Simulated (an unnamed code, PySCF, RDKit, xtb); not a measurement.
# ZnSiNHF: from the formula to a structure, part 2 of 2

Only the formula ZnSiNHF is given (odd number of electrons). Aim: find the structure of lowest free energy at 298.15 K, then its properties.

xtb, the unnamed code and PySCF; isolated molecules. Earlier steps stand in the parts before.

## Step 13: Density, orbitals and dipole (PBE0/def2-TZVPD)

Input file input.yaml:

```yaml
crystal:
  periodic: [false, false, false]
  atoms:
    - {symbol: F, position_ang: [0.086150, 1.582657, -0.778545]}
    - {symbol: "N", position_ang: [-0.947707, -0.350390, 0.316078]}
    - {symbol: Si, position_ang: [-1.341666, 1.273096, 0.106560]}
    - {symbol: Zn, position_ang: [0.749159, -0.678859, -0.550549]}
    - {symbol: H, position_ang: [-1.520076, -1.025274, 0.817026]}
basis:
  gaussian:
    orbitals: def2-TZVPD
hamiltonian:
  xc: {name: PBE0}
magnetization:
  spin_polarized: true
  initial_magnetization: 1
output: {forces: true, orbitals: {seedname: orbitals}}
```

The run is started by

```
$ dft run input.yaml --threads 1 --pin off --max-ram 2610MiB --events-out events.jsonl --progress --plain --runs-dir runs
```

Standard output (excerpt; [...] marks lines left out):

```text
Warning: RAYON_NUM_THREADS=1 ignored (pool sized by the plan → 1); use --threads N
Functional definition: PBE0
  name "PBE0"
[...]
1260 factors; their error is unknown
[...]
mean field -60509.32670917 eV, -2223.6767418674 hartree, gradient 5.2e-5 eV, S^2 0.753031; 0 other end points of the search recorded, 0 dependent functions left out
[...]
reference -60509.32674476 eV, -2223.6767431753 hartree; 31, 30 occupied and 149, 150 virtual orbitals, 1260 factors
Total energy: -60509.32674476 eV, -2223.6767431753 hartree
Atom 0 at     0.086150     1.582657    -0.778545 Å, force    -0.470234     0.125918     0.231159 eV/Å
Atom 1 at    -0.947707    -0.350390     0.316078 Å, force    -0.284291     0.114563     0.129376 eV/Å
Atom 2 at    -1.341666     1.273096     0.106560 Å, force     0.537025    -0.270647    -0.230315 eV/Å
Atom 3 at     0.749159    -0.678859    -0.550549 Å, force     0.044581    -0.170990     0.020248 eV/Å
Atom 4 at    -1.520076    -1.025274     0.817026 Å, force     0.172920     0.201156    -0.150468 eV/Å
Dipole moment:    -0.038919    -0.342075     0.112734 e Å
```

Run time: 20 s. Hardware: 1 thread of Arm Neoverse V1, shared host; peak memory 0.56 GiB.

## Step 14: Frequencies after a tight-binding relaxation (GFN2-xTB)

Input file start.xyz:

```xyz
5
c167
F      0.086150     1.582657    -0.778545
N     -0.947707    -0.350390     0.316078
Si    -1.341666     1.273096     0.106560
Zn     0.749159    -0.678859    -0.550549
H     -1.520076    -1.025274     0.817026
```

The run is started by

```
$ xtb start.xyz --gfn 2 --ohess tight --uhf 1
```

Standard output (excerpt; [...] marks lines left out):

```text
* xtb version 6.7.1
[...]
          :  # basis functions                  23          :
[...]
          :  # electrons                        19          :
[...]
          :  Hamiltonian                  GFN2-xTB          :
[...]
          :  net charge                          0          :
          :  unpaired electrons                  1          :
[...]
   *** convergence criteria satisfied after 16 iterations ***
[...]
   *** GEOMETRY OPTIMIZATION CONVERGED AFTER 9 ITERATIONS ***
[...]
   *** convergence criteria satisfied after 3 iterations ***
[...]
         ::                     SUMMARY                     ::
         :::::::::::::::::::::::::::::::::::::::::::::::::::::
         :: total energy             -10.461206025120 Eh    ::
         :: gradient norm              0.000146708501 Eh/a0 ::
         :: HOMO-LUMO gap              2.473188252829 eV    ::
         ::.................................................::
         :: SCC energy               -10.512851339416 Eh    ::
         :: -> isotropic ES            0.051700963269 Eh    ::
         :: -> anisotropic ES          0.000380072597 Eh    ::
         :: -> anisotropic XC         -0.001863113722 Eh    ::
         :: -> dispersion             -0.003020342157 Eh    ::
         :: repulsion energy           0.051645314296 Eh    ::
         :: add. restraining           0.000000000000 Eh    ::
         :: total charge              -0.000000000000 e     ::
         :::::::::::::::::::::::::::::::::::::::::::::::::::::
[...]
        10        1.0000           -0.3075751              -8.3695 (HOMO)
        11                         -0.2166856              -5.8963 (LUMO)
[...]
     #   Z          covCN         q      C6AA      α(0)
     1   9          0.876    -0.325    12.608     4.195
     2   7          2.394    -0.449    31.938     8.392
     3  14          1.734     0.446   182.378    28.704
     4  30          1.094     0.209   124.390    21.880
     5   1          0.861     0.120     1.627     1.998
[...]
          | TOTAL ENERGY              -10.461206025281 Eh   |
          | TOTAL ENTHALPY            -10.437960470069 Eh   |
          | TOTAL FREE ENERGY         -10.474783315605 Eh   |
          | GRADIENT NORM               0.000146491759 Eh/α |
[...]
```

## Step 15: Electronic excitations (TD-B3LYP/def2-SVPD)

Input file job.py:

```python
from pyscf import gto, dft, tdscf

mol = gto.Mole()
mol.atom = [
    ('F', (0.086150, 1.582657, -0.778545)),
    ('N', (-0.947707, -0.350390, 0.316078)),
    ('Si', (-1.341666, 1.273096, 0.106560)),
    ('Zn', (0.749159, -0.678859, -0.550549)),
    ('H', (-1.520076, -1.025274, 0.817026)),
]
mol.spin = 1
mol.basis = 'def2-svpd'
mol.charge = 0
mol.verbose = 3
mol.max_memory = 1860
mol.build()

ks = dft.UKS(mol)
ks.xc = 'b3lyp'
ks = ks.density_fit(auxbasis='def2-universal-jkfit')
ks.max_cycle = 100
ks.grids.level = 2
ks.kernel()
if not ks.converged:
    ks = ks.newton().run(ks.mo_coeff, ks.mo_occ)

energy = ks.e_tot
print('E = %.10f Eh' % energy)

td = ks.TDA()
td.nstates = 5
td.kernel()
td.analyze()
roots = td.e * 27.211386
osc = td.oscillator_strength()
print('state   eV      nm      f')
for i, (w, f) in enumerate(zip(roots, osc), 1):
    print('%3d %9.4f %8.1f %9.5f' % (i, w, 1239.842 / w, f))
```

The run is started by

```
$ OMP_NUM_THREADS=1 python job.py
```

Standard output:

```text
WARN: HOMO -0.162740289959933 >= LUMO -0.16274028995993

converged SCF energy = -2223.74743468169  <S^2> = 0.75216424  2S+1 = 2.0021631
E = -2223.7474346817 Eh
Excitation energies (eV)
[2.85584575 3.19480443 3.40482272 3.67917574 3.86920785]

** Excitation energies and oscillator strengths **
state   eV      nm      f
  1    2.8558    434.1   0.00751
  2    3.1948    388.1   0.10217
  3    3.4048    364.1   0.00080
  4    3.6792    337.0   0.04081
  5    3.8692    320.4   0.05484
```

The roots found:

```csv
excited state,energy (eV),strength
1,2.856,0.0075
2,3.195,0.1022
3,3.405,0.0008
4,3.679,0.0408
5,3.869,0.0548
```

## Step 16: The cation at the same geometry (PBE0/def2-TZVPD)

Input file input.yaml:

```yaml
basis:
  gaussian:
    orbitals: def2-TZVPD
crystal:
  periodic: [false, false, false]
  atoms:
    - {symbol: F, position_ang: [0.086150, 1.582657, -0.778545]}
    - {symbol: "N", position_ang: [-0.947707, -0.350390, 0.316078]}
    - {symbol: Si, position_ang: [-1.341666, 1.273096, 0.106560]}
    - {symbol: Zn, position_ang: [0.749159, -0.678859, -0.550549]}
    - {symbol: H, position_ang: [-1.520076, -1.025274, 0.817026]}
total_charge: 1
hamiltonian:
  xc: pbe0
```

The run is started by

```
$ dft run input.yaml --threads 1 --pin off --max-ram 2610MiB --events-out events.jsonl --progress --plain --runs-dir runs
```

Standard output:

```text
Warning: RAYON_NUM_THREADS=1 ignored (pool sized by the plan → 1); use --threads N
[... 2 set-up lines as earlier in the session ...]
  parameter a = 0.25
  parameter kappa = 0.804
  parameter beta = 0.06672455060314922
  exchange = (1 - a)*pbe_x(kappa = kappa, mu = beta*pi^2/3) + a*exact_x
  correlation = pbe_c(beta = beta)
1260 factors; their error is unknown
mean field evaluation 1: about -60476.0940 eV, gradient 1.2e2 eV
mean field evaluation 2: about -60295.9671 eV, gradient 2.7e2 eV
mean field evaluation 4: about -60496.9946 eV, gradient 4.3e1 eV
mean field evaluation 8: about -60501.5159 eV, gradient 2.8e-1 eV
mean field evaluation 16: about -60501.6337 eV, gradient 2.6e-4 eV
mean field -60501.63370370 eV, -2223.3940291306 hartree, gradient 5.9e-5 eV, S^2 0.000000; 0 other end points of the search recorded, 0 dependent functions left out
reference -60501.63374113 eV, -2223.3940305063 hartree; 30, 30 occupied and 150, 150 virtual orbitals, 1260 factors
Total energy: -60501.63374113 eV, -2223.3940305063 hartree
```

Wall time 8.7 s (1 thread of Arm Neoverse V1, shared host).

Difference from the parent: 7.69 eV. Only this spin of the product was run; a higher spin can lie lower.

## Step 17: The anion at the same geometry (PBE0/def2-TZVPD)

Input file input.yaml:

```yaml
crystal:
  periodic: [false, false, false]
  atoms:
    - {symbol: F, position_ang: [0.086150, 1.582657, -0.778545]}
    - {symbol: N, position_ang: [-0.947707, -0.350390, 0.316078]}
    - {symbol: Si, position_ang: [-1.341666, 1.273096, 0.106560]}
    - {symbol: Zn, position_ang: [0.749159, -0.678859, -0.550549]}
    - {symbol: H, position_ang: [-1.520076, -1.025274, 0.817026]}
basis:
  gaussian: {orbitals: def2-TZVPD}
total_charge: -1
hamiltonian: {xc: pbe0}
scf: {lower_state_search: off}
```

The run is started by

```
$ dft run input.yaml --threads 1 --pin off --max-ram 2610MiB --events-out events.jsonl --progress --plain --runs-dir runs
```

Standard output (excerpt; [...] marks lines left out):

```text
Warning: RAYON_NUM_THREADS=1 ignored (pool sized by the plan → 1); use --threads N
[... 2 set-up lines as earlier in the session ...]
[...]
1260 factors; their error is unknown
[...]
mean field -60510.41186716 eV, -2223.7166206880 hartree, gradient 1.7e-6 eV, S^2 0.000000; 0 other end points of the search recorded, 0 dependent functions left out
reference -60510.41191137 eV, -2223.7166223124 hartree; 31, 31 occupied and 149, 149 virtual orbitals, 1260 factors
Total energy: -60510.41191137 eV, -2223.7166223124 hartree
Checks for a lower state left out: stability, starts, cluster_reference, orbital_swaps, neighbouring_geometries, increment
```

It took 5.4 s on 1 thread of Arm Neoverse V1, shared host.

Parent less the species with the added electron: 1.09 eV.

## Step 18: The quartet at the same geometry (PBE0/def2-TZVPD)

Input file input.yaml:

```yaml
crystal:
  periodic: [false, false, false]
  atoms:
    - symbol: F
      position_ang: [0.086150, 1.582657, -0.778545]
    - symbol: "N"
      position_ang: [-0.947707, -0.350390, 0.316078]
    - symbol: Si
      position_ang: [-1.341666, 1.273096, 0.106560]
    - symbol: Zn
      position_ang: [0.749159, -0.678859, -0.550549]
    - symbol: H
      position_ang: [-1.520076, -1.025274, 0.817026]
basis:
  gaussian: {orbitals: def2-TZVPD}
magnetization: {spin_polarized: true, initial_magnetization: 3}
hamiltonian: {xc: {name: PBE0}}
```

The run is started by

```
$ dft run input.yaml --threads 1 --pin off --max-ram 2610MiB --events-out events.jsonl --progress --plain --runs-dir runs
```

Standard output (excerpt; [...] marks lines left out):

```text
Warning: RAYON_NUM_THREADS=1 ignored (pool sized by the plan → 1); use --threads N
[... 7 set-up lines as earlier in the session ...]
1260 factors; their error is unknown
mean field evaluation 1: about -60495.1086 eV, gradient 5.5e1 eV
mean field evaluation 2: about -60440.9630 eV, gradient 1.1e2 eV
mean field evaluation 4: about -60505.4135 eV, gradient 1.6e1 eV
mean field evaluation 8: about -60506.0773 eV, gradient 9.9e-2 eV
mean field evaluation 16: about -60506.1953 eV, gradient 3.0e-4 eV
mean field -60506.19526281 eV, -2223.5616633362 hartree, gradient 5.5e-5 eV, S^2 3.755116; 2 other end points of the search recorded, 0 dependent functions left out
reference -60506.19530091 eV, -2223.5616647364 hartree; 32, 29 occupied and 148, 151 virtual orbitals, 1260 factors
Total energy: -60506.19530091 eV, -2223.5616647364 hartree
```

Run time: 23 s. Hardware: 1 thread of Arm Neoverse V1, shared host; peak memory 0.56 GiB.

It lies 3.13 eV above the doublet.

## Step 19: Stability of the SCF solution (PBE0/def2-SVP)

Input file run.py:

```python
# F[Si][NH][Zn]
from pyscf import gto, dft

system = gto.M(
    atom=[
    ('F', (0.086150, 1.582657, -0.778545)),
    ('N', (-0.947707, -0.350390, 0.316078)),
    ('Si', (-1.341666, 1.273096, 0.106560)),
    ('Zn', (0.749159, -0.678859, -0.550549)),
    ('H', (-1.520076, -1.025274, 0.817026)),
],
    verbose=3,
    max_memory=1860,
    basis='def2-svp',
    spin=1,
)

mf = dft.UKS(system)
mf.xc = 'pbe0'
mf = mf.density_fit(auxbasis='def2-universal-jkfit')
mf.grids.level = 3
mf.max_cycle = 100
mf.kernel()
if not mf.converged:
    mf = mf.newton().run(mf.mo_coeff, mf.mo_occ)

e_tot = mf.e_tot
print('E(%s) = %.9f' % ('PBE0', e_tot))
mo_i, mo_e, stable_i, stable_e = mf.stability(internal=True, external=True, return_status=True)
print('stable: internal', stable_i, 'external', stable_e)
```

The run is started by

```
$ OMP_NUM_THREADS=1 python run.py
```

Standard output:

```text
WARN: HOMO -0.16000991049457 >= LUMO -0.160009910494554

converged SCF energy = -2223.12131348204  <S^2> = 0.75259334  2S+1 = 2.0025917
E(PBE0) = -2223.121313482
<class 'pyscf.df.df_jk.DFUKS'> wavefunction is stable in the internal stability analysis
<class 'pyscf.df.df_jk.DFUKS'> wavefunction is stable in the real -> complex stability analysis
<class 'pyscf.df.df_jk.DFUKS'> wavefunction has an UHF/UKS -> GHF/GKS instability
stable: internal True external False
```

The stability test raises a flag; for an open shell a flag towards a general spinor solution can be the free rotation of the spin.

## Step 20: Outcome

This closing draws on all 2 parts.

| quantity | value |
| --- | --- |
| lowest structure found | F[Si][NH][Zn], doublet, Cs |
| next finalist | F[Si][NH][Zn], doublet, 1.2 kcal/mol higher in G |
| share at equilibrium, among the finalists | 88.1 % |
| funnel | 22 starts, 13 minima at GFN2-xTB, 12 screening runs, 3 relaxed, 3 ranked |
| harmonic wavenumbers, lowest and highest (PBE0-D3(BJ)/def2-SVP) | 120 and 3637 cm⁻¹ |
| rotational constants, same geometry | 0.3116, 0.08788, 0.06855 cm⁻¹ |
| dipole moment (PBE0/def2-TZVPD) | 1.74 D |
| HOMO energy (highest over α and β) (PBE0/def2-TZVPD) | -5.69 eV |
| LUMO energy (lowest over α and β) (PBE0/def2-TZVPD) | -2.72 eV |
| lowest excitation (TD-B3LYP/def2-SVPD) | 2.86 eV (f = 0.008) |
| strongest of the states computed, same level | 3.19 eV (f = 0.102) |
| vertical ionisation energy (to the singlet cation) | 7.69 eV |
| vertical electron affinity | 1.09 eV |
| vertical quartet less doublet | +3.13 eV |

`F[Si][NH][Zn]` comes out lowest. The next finalist is drawn with the same bonds. At 1.2 kcal/mol the two aren't resolved. PBE0-D3(BJ)/def2-SVP, HF/def2-SVP and MP2/def2-SVP already put its bonding pattern lowest among the structures in one piece. The stability test raises a flag; for an open shell a flag towards a general spinor solution can be the free rotation of the spin. The search is not exhaustive (a finite list of starts, one conformer a finalist), so a lower isomer can't be ruled out.
